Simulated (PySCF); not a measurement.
# C2H5Si2 (SMILES [SiH2]C#C[SiH3]): UMP2/6-31G(d) (spherical functions)

Aim: the vertical ionisation energy of C2H5Si2 at UMP2/6-31G* (spherical functions), from 2 runs. 

Program for the calculation: PySCF 2.14.0.

## Step 1: The structure to begin with

C2H5Si2: 9 atoms, total charge 0, spin state doublet. As SMILES, `[SiH2]C#C[SiH3]`. Geometry: relaxed at PBE0-D4/def2-TZVP.

Bond lengths: Si1–C2 1.802 Å, C2–C3 1.219 Å, C3–Si4 1.824 Å, Si1–H5 1.483 Å, Si1–H6 1.483 Å, Si4–H7 1.483 Å, Si4–H8 1.483 Å, Si4–H9 1.483 Å. Some angles: Si1–C2–C3 174.7°, C2–C3–Si4 179.2°, C2–Si1–H5 111.6°, C2–Si1–H6 111.6°, C3–Si4–H7 109.4°, C3–Si4–H8 109.1°, C3–Si4–H9 109.1°, H5–Si1–H6 112.7°, H7–Si4–H8 109.7°, H7–Si4–H9 109.7°.

## Step 2: A single-point energy at UMP2/6-31G(d) (spherical functions)

Input file calc.py:

```python
from pyscf import gto, scf, mp

system = gto.M(
    atom='''
Si    -0.083300     2.376400    -1.321900
C     -0.023100     0.801400    -0.449000
C      0.126900    -0.244300     0.159700
Si     0.325700    -1.814500     1.066500
H     -0.415500     2.194400    -2.755900
H     -0.980900     3.343200    -0.644000
H     -0.967800    -2.540700     1.082700
H      1.354200    -2.640400     0.388100
H      0.752400    -1.521900     2.456600
''',
    verbose=4,
    max_memory=1860,
    charge=0,
    spin=1,
    basis='6-31g*',
)

hf = scf.UHF(system)
hf.conv_tol = 1e-10
hf.kernel()
if not hf.converged:
    hf = hf.newton().run(hf.mo_coeff, hf.mo_occ)

pt = mp.MP2(hf, frozen=12).run()
e_tot = pt.e_tot
print('Final energy', e_tot)
```

Started as:

```sh
$ OMP_NUM_THREADS=1 python calc.py
```

The program printed:

```text
PySCF version 2.14.0

[... 121 lines left out ...]
converged SCF energy = -656.39193543959  <S^2> = 0.9039803  2S+1 = 2.1484695
[... 1 line left out ...]
******** <class 'pyscf.mp.ump2.UMP2'> ********
nocc = (np.int64(11), np.int64(10)), nmo = (62, 62)
frozen orbitals 12
E(UMP2) = -656.764624693417  E_corr = -0.37268925382671
E(SCS-UMP2) = -656.764953325334  E_corr = -0.373017885743768
E_corr(same-spin) = -0.0856260217480199
E_corr(oppo-spin) = -0.28706323207869
Final energy -656.7646246934172
```

Wall time 2.2 s (1 thread of Arm Neoverse V2, shared host); peak memory 0.16 GiB.

## Step 3: The singlet cation

Input file calc.py:

```python
from pyscf import gto, mp

molecule = gto.Mole()
molecule.atom = '''
Si      -0.083300       2.376400      -1.321900
C       -0.023100       0.801400      -0.449000
C        0.126900      -0.244300       0.159700
Si       0.325700      -1.814500       1.066500
H       -0.415500       2.194400      -2.755900
H       -0.980900       3.343200      -0.644000
H       -0.967800      -2.540700       1.082700
H        1.354200      -2.640400       0.388100
H        0.752400      -1.521900       2.456600
'''
molecule.basis = '6-31g*'
molecule.charge = 1
molecule.verbose = 3
molecule.max_memory = 1860
molecule.build()

calc0 = molecule.RHF()
calc0.conv_tol = 1e-10
calc0.kernel()
if not calc0.converged:
    calc0 = calc0.newton().run(calc0.mo_coeff, calc0.mo_occ)

pt = mp.MP2(calc0, frozen=12).run()
etot = pt.e_tot
print('E = %.10f Eh' % etot)
```

Started as:

```sh
$ OMP_NUM_THREADS=1 python calc.py
```

The program printed:

```text
converged SCF energy = -656.102640644343
E(RMP2) = -656.487865873851  E_corr = -0.385225229508073
E(SCS-RMP2) = -656.490777946187  E_corr = -0.388137301843778
E = -656.4878658739 Eh
```

Wall time 1.5 s (1 thread of Arm Neoverse V2, shared host); peak memory 0.16 GiB.

## Step 4: What came out

Level: UMP2/6-31G* (spherical functions), 12 core orbitals frozen.

| quantity | value |
| --- | --- |
| doublet C2H5Si2: total energy | -656.76462 Eh |
| doublet C2H5Si2: dipole moment (Hartree–Fock density) | 0.18 D |
| doublet C2H5Si2: HOMO energy (Hartree–Fock orbitals) (highest over α and β) | -8.83 eV |
| doublet C2H5Si2: LUMO energy (Hartree–Fock orbitals) (lowest over α and β) | 1.09 eV |
| doublet C2H5Si2: correlation energy (12 core orbitals frozen) | -372.7 mEh |
| doublet C2H5Si2: ⟨S²⟩ of the reference determinant | 0.904 |
| singlet cation: total energy | -656.48787 Eh |
| singlet cation: HOMO energy (Hartree–Fock orbitals) | -15.93 eV |
| singlet cation: LUMO energy (Hartree–Fock orbitals) | -6.85 eV |
| singlet cation: HOMO–LUMO gap (Hartree–Fock orbitals) | 9.08 eV |
| singlet cation: correlation energy (12 core orbitals frozen) | -385.2 mEh |
| vertical ionisation energy (to the singlet cation) | 7.531 eV |

What this shows: The vertical ionisation energy comes to 7.53 eV (174 kcal/mol). Only the singlet of the ionised species was computed; a triplet could lie lower. ⟨S²⟩ (doublet C2H5Si2) is 0.90 where a pure doublet has 0.75: the reference is spin-contaminated.
